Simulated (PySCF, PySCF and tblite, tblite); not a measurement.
**C7H12O: telling isomers apart by computed NMR**

Aim: see whether computed shieldings tell isomers of C7H12O apart.

Programs: PySCF 2.14.0 with density-fitted response routines of our own, and tblite 0.8.0. All values are computed, except where a source is named. Atoms count from 0 throughout.

## (1) The starting structure

20 atoms, charge 0, multiplicity 1; geometry from: MMFF94s geometry. This is the first candidate.

Bonds of the start (Å): C0–C1 1.53, C0–H10 1.09, C0–H8 1.10, C0–H9 1.08, C1–C2 1.53, C1–C6 1.53, C1–O7 1.45, C2–C3 1.54, C2–H11 1.09, C2–H12 1.09, C3–C4 1.53, C3–H13 1.09, C3–H14 1.10, C4–C5 1.53, C4–H15 1.10, C4–O7 1.45, C5–C6 1.54, C5–H16 1.09, C5–H17 1.09, C6–H18 1.08, C6–H19 1.10.

## (2) GFN2-xTB relaxation, isomer A, conformer 1

What the job is given:

```
{"job": {"xc": "GFN2-xTB", "basis": "xTB", "kind": "relax"}, "charge": 0, "multiplicity": 1}
C      2.076900     0.190800     0.861000
C      0.664700     0.071600     0.295400
C      0.337100    -1.315900    -0.266900
C     -1.199000    -1.322000    -0.173200
C     -1.493100     0.035300     0.458600
C     -1.265300     1.146200    -0.574900
C      0.266500     1.174300    -0.682700
O     -0.343400     0.213800     1.327200
H      2.213300     1.162600     1.348300
H      2.817600     0.082100     0.080600
H      2.248600    -0.565500     1.630100
H      0.680300    -1.449200    -1.294700
H      0.738800    -2.117500     0.354700
H     -1.689600    -1.483100    -1.130600
H     -1.510600    -2.123100     0.516700
H     -2.444100     0.102600     0.999200
H     -1.753800     0.962200    -1.526400
H     -1.614800     2.102900    -0.183100
H      0.622600     0.989600    -1.690700
H      0.642100     2.153000    -0.351900
```

Launch:

```sh
$ OMP_NUM_THREADS=1 python ens_run.py task.json out
```

The driver reads the study from task.json and runs its stages one after another.

Output:

```text
step      E/eV     max force
  0    -685.48364    1.178
  1    -685.53041    0.417
  2    -685.54336    0.349
  3    -685.55479    0.244
  4    -685.56281    0.222
  5    -685.56751    0.187
  6    -685.57150    0.179
  7    -685.57459    0.156
  8    -685.57664    0.105
  9    -685.57801    0.101
 10    -685.57930    0.117
 11    -685.58072    0.085
 12    -685.58209    0.078
 13    -685.58323    0.080
 14    -685.58413    0.089
 15    -685.58480    0.058
 16    -685.58525    0.047
 17    -685.58552    0.031
 18    -685.58552    0.031
 19    -685.58562    0.024
 20    -685.58581    0.024
 21    -685.58585    0.025
 22    -685.58600    0.018
 23    -685.58605    0.013
 24    -685.58609    0.011
 25    -685.58611    0.011
 26    -685.58614    0.013
 27    -685.58617    0.013
 28    -685.58621    0.016
 29    -685.58625    0.014
 30    -685.58629    0.012
 31    -685.58632    0.011
 32    -685.58634    0.010
 33    -685.58636    0.009
 34    -685.58637    0.007
 35    -685.58638    0.009
 36    -685.58639    0.006
 37    -685.58639    0.006
 38    -685.58640    0.005
 39    -685.58640    0.004
```

Gain 0.103 eV; displacement 0.05 Å root mean square.

## (3) Shieldings, isomer A, conformer 1: PBE0/pcSseg-1

What the job is given:

```
{"job": {"xc": "PBE0", "basis": "pcSseg-1", "kind": "nmr", "pop": true}, "charge": 0, "multiplicity": 1}
C      2.061526     0.199019     0.899585
C      0.666422     0.070929     0.329363
C      0.329249    -1.304751    -0.292156
C     -1.204142    -1.324156    -0.171843
C     -1.457078     0.045322     0.488136
C     -1.264254     1.142009    -0.577229
C      0.269122     1.157345    -0.697452
O     -0.337216     0.211222     1.331135
H      2.183084     1.173070     1.365974
H      2.796436     0.086473     0.106686
H      2.225780    -0.567184     1.652586
H      0.678464    -1.384809    -1.319346
H      0.784716    -2.101614     0.294623
H     -1.708966    -1.414768    -1.131247
H     -1.542655    -2.128396     0.479882
H     -2.378310     0.117282     1.063045
H     -1.765843     0.897198    -1.511009
H     -1.645168     2.095442    -0.214014
H      0.621643     0.920273    -1.698921
H      0.682042     2.120773    -0.400834
```

Output:

```text
coarse grid: 16128 points
cycle   1  E = -348.5921515610  dE =  1.172e+00  |g| = 6.296e-01  |ddm| = 3.978e+00
cycle   2  E = -348.5324595605  dE =  5.969e-02  |g| = 8.636e-01  |ddm| = 1.387e+00
cycle   3  E = -348.6753112594  dE = -1.429e-01  |g| = 1.116e-01  |ddm| = 9.282e-01
cycle   4  E = -348.6774900433  dE = -2.179e-03  |g| = 3.601e-02  |ddm| = 1.057e-01
cycle   5  E = -348.6777662017  dE = -2.762e-04  |g| = 7.456e-03  |ddm| = 3.775e-02
cycle   6  E = -348.6777761747  dE = -9.973e-06  |g| = 2.504e-03  |ddm| = 9.517e-03
final grid: 154128 points
cycle   7  E = -348.7398260997  dE = -4.954e-05  |g| = 1.520e-02  |ddm| = 4.598e-02
cycle   8  E = -348.7397715405  dE =  5.456e-05  |g| = 2.278e-02  |ddm| = 2.981e-02
cycle   9  E = -348.7398745995  dE = -1.031e-04  |g| = 1.697e-03  |ddm| = 1.832e-02
cycle  10  E = -348.7398752023  dE = -6.028e-07  |g| = 3.431e-04  |ddm| = 1.956e-03
cycle  11  E = -348.7398752234  dE = -2.114e-08  |g| = 9.876e-05  |ddm| = 4.707e-04
cycle  12  E = -348.7398752253  dE = -1.929e-09  |g| = 2.798e-05  |ddm| = 1.192e-04
cycle  13  E = -348.7398752255  dE = -1.730e-10  |g| = 4.439e-06  |ddm| = 2.525e-05
converged SCF energy = -348.7398752255

GIAO shielding tensors (ppm)
atom      isotropic    diamagn.    paramagn.     s11        s22        s33       span
  0 C      163.765     244.085     -80.320    144.932    158.266    188.096     43.164
  1 C      101.623     249.800    -148.177     72.208     75.651    157.011     84.803
  2 C      147.607     248.461    -100.854    131.315    136.339    175.167     43.852
  3 C      151.518     249.473     -97.955    131.916    147.739    174.898     42.982
  4 C      107.729     246.864    -139.135     71.886     90.087    161.214     89.328
  5 C      151.518     249.471     -97.952    131.925    147.737    174.893     42.968
  6 C      147.623     248.469    -100.846    131.316    136.363    175.191     43.876
  7 O      204.644     400.470    -195.826    176.435    193.419    244.078     67.644
  8 H       30.163      29.369       0.794     25.720     27.863     36.906     11.186
  9 H       30.355      29.123       1.233     26.170     28.121     36.775     10.606
 10 H       30.163      29.369       0.794     25.720     27.862     36.907     11.187
 11 H       30.354      31.256      -0.902     27.075     27.793     36.194      9.119
 12 H       30.299      31.718      -1.419     25.057     28.759     37.082     12.026
 13 H       30.354      30.456      -0.101     26.574     27.363     37.127     10.553
 14 H       29.844      30.364      -0.520     24.776     26.995     37.761     12.985
 15 H       27.292      31.247      -3.955     24.292     24.398     33.187      8.894
 16 H       30.355      30.454      -0.100     26.575     27.361     37.128     10.554
 17 H       29.845      30.365      -0.520     24.777     26.996     37.763     12.986
 18 H       30.355      31.257      -0.903     27.076     27.794     36.194      9.119
 19 H       30.300      31.719      -1.419     25.057     28.761     37.082     12.025
```

Run time: 61 s. Hardware: 1 thread of Arm Neoverse N1, shared host.

This run: HOMO -7.42 eV, LUMO 1.27 eV; dipole 1.47 D.

Orbitals, density, ELF and potential are computed afterwards from the orbital file.

Frontier orbitals at PBE0/pcSseg-1, with the share of their density that lies nearest to each atom:

```
orbital  energy (eV)                                             lies on
   HOMO        -7.42                                             O7 65 %
   LUMO         1.27  H11, H18 about 13 % each; H13, H16 about 10 % each
```

ELF in a plane through or near 5 of the atoms.

Values, 10 rows by 14 columns:
```
0.00 0.00 0.00 0.00 0.00 0.00 0.00 0.00 0.00 0.00 0.00 0.00 0.00 0.00
0.00 0.00 0.00 0.00 0.00 0.01 0.03 0.00 0.00 0.00 0.00 0.00 0.00 0.00
0.00 0.00 0.00 0.00 0.02 0.94 0.99 0.19 0.07 0.13 0.03 0.00 0.00 0.00
0.00 0.00 0.01 0.02 0.01 0.55 0.90 0.54 0.63 0.86 0.87 0.15 0.00 0.00
0.00 0.00 0.24 0.76 0.33 0.15 0.77 0.53 0.58 0.94 0.93 0.19 0.00 0.00
0.00 0.00 0.77 0.99 0.83 0.34 0.65 0.22 0.08 0.15 0.09 0.01 0.00 0.00
0.00 0.00 0.03 0.13 0.04 0.14 0.42 0.37 0.73 0.98 0.97 0.35 0.00 0.00
0.00 0.00 0.00 0.00 0.03 0.95 0.99 0.42 0.22 0.27 0.14 0.02 0.00 0.00
0.00 0.00 0.00 0.00 0.00 0.28 0.62 0.02 0.01 0.03 0.01 0.00 0.00 0.00
0.00 0.00 0.00 0.00 0.00 0.00 0.00 0.00 0.00 0.00 0.00 0.00 0.00 0.00
```
The map spans 10.7 Å across and 9.5 Å up, centred on the molecule. Atoms in the plane (x, y in Å): C2 (-0.2, 1.2), C6 (-0.2, -1.2), H9 (-2.7, 0.0), H13 (2.0, 1.2), H16 (2.0, -1.2).

On the surface of density 0.002 e/bohr³ the electrostatic potential runs from -1.64 V near O7 to 0.65 V near H11.

## (4) The ensemble, isomer A: properties at PBE0/pcSseg-1

What the job is given:

```
{"job": {"study": "conf", "smiles": "C[C@]12CC[C@H](CC1)O2", "search": {"seed": 6436, "n_embed": 45, "ff_keep": 10, "window": 2.5, "nmax": 6, "temps": [250, 298.15, 350], "t_ref": 298.15, "order": 0.002}, "level": {"nmr": {"xc": "PBE0", "basis": "pcSseg-1"}}, "kind": "conf"}, "charge": 0, "multiplicity": 1}
C      2.061526     0.199019     0.899585
C      0.666422     0.070929     0.329363
C      0.329249    -1.304751    -0.292156
C     -1.204142    -1.324156    -0.171843
C     -1.457078     0.045322     0.488136
C     -1.264254     1.142009    -0.577229
C      0.269122     1.157345    -0.697452
O     -0.337216     0.211222     1.331135
H      2.183084     1.173070     1.365974
H      2.796436     0.086473     0.106686
H      2.225780    -0.567184     1.652586
H      0.678464    -1.384809    -1.319346
H      0.784716    -2.101614     0.294623
H     -1.708966    -1.414768    -1.131247
H     -1.542655    -2.128396     0.479882
H     -2.378310     0.117282     1.063045
H     -1.765843     0.897198    -1.511009
H     -1.645168     2.095442    -0.214014
H      0.621643     0.920273    -1.698921
H      0.682042     2.120773    -0.400834
```

Output:

```text
conformer  sym    E(xTB)   E(DFT)   G(298.15 K)  weight  dipole/D
    1     Cs      0.000    0.000    0.000   1.0000    1.474

mean shielding (ppm) by class
class atoms           250 K   298.15 K      350 K
  0 C  0            163.765    163.765    163.765
  1 C  1            101.623    101.623    101.623
  2 C  2,6          147.615    147.615    147.615
  3 C  3,5          151.518    151.518    151.518
  4 C  4            107.729    107.729    107.729
  5 O  7            204.644    204.644    204.644
  6 H  8,9,10        30.227     30.227     30.227
  7 H  11,18         30.354     30.354     30.354
  8 H  12,19           30.3       30.3       30.3
  9 H  13,16         30.355     30.355     30.355
 10 H  14,17         29.845     29.845     29.845
 11 H  15            27.292     27.292     27.292
```

The search (ETKDG and KDG, MMFF94s, GFN2-xTB) embedded 45 structures, kept 1 distinct ones after the force field and 1 after xTB; 1 was carried on (window 2.5 kcal/mol at the search's own energies). Energies: PBE0/pcSseg-1 with D3(BJ).

The conformers at 298 K:

```
no.  group  mirror pair  ΔE xTB  ΔE DFT    ΔG  weight (%)  μ (D)     A, B, C (GHz)
  1     Cs           no    0.00    0.00  0.00       100.0   1.47  3.21, 2.28, 1.91
```

Energies in kcal/mol. ΔG holds xTB vibrations and rotation, symmetry numbers and mirror pairs.

Shifts against references run at the same level ($^{17}$O H2O 336.1, $^{13}$C TMS 186.9, $^{1}$H TMS 31.72 ppm of shielding), by class of atoms, at 298 K:

```
      atoms                               environment  average
         C1  fully substituted sp3 carbon bonded to O     85.3
         C4                        sp3 CH bonded to O     79.2
     C2, C6                         sp3 CH2 in a ring     39.3
     C3, C5                         sp3 CH2 in a ring     35.4
         C0                             methyl carbon     23.2
        H15         hydrogen on an sp3 CH bonded to O     4.42
   H14, H17          hydrogen on an sp3 CH2 in a ring     1.87
H8, H9, H10               hydrogen on a methyl carbon     1.49
   H12, H19          hydrogen on an sp3 CH2 in a ring     1.42
   H11, H18          hydrogen on an sp3 CH2 in a ring     1.36
   H13, H16          hydrogen on an sp3 CH2 in a ring     1.36
         O7                              ether oxygen    131.4
```

Effective distances for nuclear Overhauser effects, ⟨r⁻⁶⟩^(−1/6) over all pairs of two classes (Å): H11···H12 1.98; H13···H14 1.98; H14···H15 2.47; H12···H14 2.62; H11···H13 2.63; H13···H15 2.76; H8···H12 2.83; H11···H14 3.26.

## (5) GFN2-xTB relaxation, isomer B, conformer 1

What the job is given:

```
{"job": {"xc": "GFN2-xTB", "basis": "xTB", "kind": "relax"}, "charge": 0, "multiplicity": 1}
C      2.235700     0.332700    -0.754400
C      0.978400     0.297600     0.119100
C      0.543600    -1.155100     0.408400
C     -0.883100    -1.154700    -0.177700
C     -1.830900    -0.346800     0.714000
C     -1.395500     1.086700     0.398300
C     -0.246600     0.870200    -0.593200
O     -0.723400    -0.285900    -1.308500
H      2.509000     1.368100    -0.974600
H      2.063100    -0.182100    -1.701700
H      3.071000    -0.141600    -0.249500
H      1.190000     0.831200     1.059900
H      0.550500    -1.401800     1.480000
H      1.169300    -1.872200    -0.131500
H     -1.257800    -2.143100    -0.441000
H     -1.761000    -0.597900     1.780400
H     -2.867300    -0.481300     0.389900
H     -2.216600     1.621800    -0.077700
H     -1.086600     1.646200     1.298500
H     -0.046800     1.718500    -1.241800
```

Output:

```text
step      E/eV     max force
  0    -685.42734    1.070
  1    -685.46716    0.396
  2    -685.47878    0.373
  3    -685.49130    0.248
  4    -685.49733    0.233
  5    -685.50282    0.206
  6    -685.50642    0.225
  7    -685.50949    0.168
  8    -685.51129    0.088
  9    -685.51236    0.080
 10    -685.51329    0.073
 11    -685.51450    0.115
 12    -685.51588    0.126
 13    -685.51697    0.074
 14    -685.51755    0.049
 15    -685.51786    0.040
 16    -685.51809    0.040
 17    -685.51825    0.027
 18    -685.51825    0.027
 19    -685.51830    0.020
 20    -685.51839    0.019
 21    -685.51843    0.020
 22    -685.51852    0.020
 23    -685.51857    0.017
 24    -685.51862    0.013
 25    -685.51865    0.015
 26    -685.51868    0.016
 27    -685.51870    0.014
 28    -685.51873    0.012
 29    -685.51875    0.013
 30    -685.51878    0.011
 31    -685.51879    0.009
 32    -685.51881    0.009
 33    -685.51882    0.008
 34    -685.51882    0.007
 35    -685.51883    0.007
 36    -685.51884    0.008
 37    -685.51885    0.009
 38    -685.51886    0.007
 39    -685.51887    0.007
 40    -685.51887    0.007
 41    -685.51888    0.007
 42    -685.51889    0.007
 43    -685.51890    0.006
 44    -685.51890    0.005
 45    -685.51891    0.005
 46    -685.51891    0.005
 47    -685.51891    0.005
 48    -685.51892    0.005
 49    -685.51892    0.004
```

Gain 0.092 eV; displacement 0.05 Å root mean square.

## (6) Shieldings, isomer B, conformer 1: PBE0/pcSseg-1

What the job is given:

```
{"job": {"xc": "PBE0", "basis": "pcSseg-1", "kind": "nmr", "pop": false}, "charge": 0, "multiplicity": 1}
C      2.227749     0.345540    -0.745616
C      0.983324     0.298493     0.131137
C      0.523574    -1.144309     0.428816
C     -0.880622    -1.146127    -0.202530
C     -1.830295    -0.350041     0.713939
C     -1.380228     1.090821     0.412311
C     -0.260695     0.834068    -0.614843
O     -0.727424    -0.297789    -1.323916
H      2.512359     1.376321    -0.947497
H      2.031447    -0.152464    -1.692461
H      3.060085    -0.152015    -0.251998
H      1.162168     0.864703     1.047464
H      0.498139    -1.376471     1.491216
H      1.165727    -1.866852    -0.073621
H     -1.248088    -2.122931    -0.510784
H     -1.713568    -0.624589     1.759992
H     -2.866475    -0.512664     0.421539
H     -2.183286     1.672467    -0.037657
H     -1.015513     1.618353     1.290932
H     -0.063526     1.656165    -1.299459
```

Output:

```text
coarse grid: 16128 points
cycle   1  E = -348.5905302186  dE =  1.177e+00  |g| = 6.118e-01  |ddm| = 3.955e+00
cycle   2  E = -348.5330844674  dE =  5.745e-02  |g| = 8.418e-01  |ddm| = 1.263e+00
cycle   3  E = -348.6693429668  dE = -1.363e-01  |g| = 1.016e-01  |ddm| = 8.271e-01
cycle   4  E = -348.6710568420  dE = -1.714e-03  |g| = 3.844e-02  |ddm| = 9.701e-02
cycle   5  E = -348.6713784313  dE = -3.216e-04  |g| = 7.264e-03  |ddm| = 3.800e-02
cycle   6  E = -348.6713879664  dE = -9.535e-06  |g| = 2.293e-03  |ddm| = 8.416e-03
final grid: 154128 points
cycle   7  E = -348.7345232075  dE = -5.141e-05  |g| = 1.426e-02  |ddm| = 4.683e-02
cycle   8  E = -348.7344770780  dE =  4.613e-05  |g| = 2.107e-02  |ddm| = 2.684e-02
cycle   9  E = -348.7345665558  dE = -8.948e-05  |g| = 1.610e-03  |ddm| = 1.616e-02
cycle  10  E = -348.7345670871  dE = -5.312e-07  |g| = 3.523e-04  |ddm| = 1.820e-03
cycle  11  E = -348.7345671098  dE = -2.270e-08  |g| = 8.039e-05  |ddm| = 4.195e-04
cycle  12  E = -348.7345671110  dE = -1.214e-09  |g| = 2.807e-05  |ddm| = 1.060e-04
cycle  13  E = -348.7345671111  dE = -1.789e-10  |g| = 3.894e-06  |ddm| = 2.380e-05
converged SCF energy = -348.7345671111

GIAO shielding tensors (ppm)
atom      isotropic    diamagn.    paramagn.     s11        s22        s33       span
  0 C      163.472     245.426     -81.954    143.529    159.745    187.142     43.614
  1 C      145.426     247.409    -101.984    132.295    138.738    165.244     32.949
  2 C      144.188     248.360    -104.172    126.712    142.644    163.209     36.497
  3 C      107.773     247.942    -140.170     70.589     92.266    160.462     89.873
  4 C      154.082     249.660     -95.579    137.468    148.464    176.313     38.845
  5 C      154.048     248.297     -94.249    136.851    149.132    176.161     39.310
  6 C      102.941     247.373    -144.432     70.658     93.047    145.116     74.459
  7 O      234.634     399.240    -164.605    203.822    225.153    274.928     71.107
  8 H       30.629      29.139       1.490     25.656     27.890     38.340     12.684
  9 H       30.670      29.940       0.729     26.110     29.905     35.994      9.884
 10 H       30.847      28.799       2.048     25.961     28.391     38.189     12.227
 11 H       30.203      32.276      -2.073     25.374     29.548     35.686     10.312
 12 H       30.260      31.098      -0.838     26.355     27.995     36.431     10.076
 13 H       30.589      31.695      -1.106     25.590     28.975     37.200     11.610
 14 H       27.274      31.213      -3.938     24.186     24.491     33.146      8.960
 15 H       30.536      30.311       0.225     26.616     27.640     37.352     10.736
 16 H       30.041      29.973       0.068     24.805     26.945     38.372     13.567
 17 H       30.000      30.118      -0.119     24.650     27.044     38.305     13.655
 18 H       30.474      30.441       0.034     26.489     27.905     37.030     10.541
 19 H       27.798      32.556      -4.757     24.560     26.198     32.638      8.077
```

It took 46 s on 1 thread of Arm Neoverse N1, shared host.

This run: HOMO -7.42 eV, LUMO 1.33 eV; dipole 1.57 D.

[end of part 1 of 2]
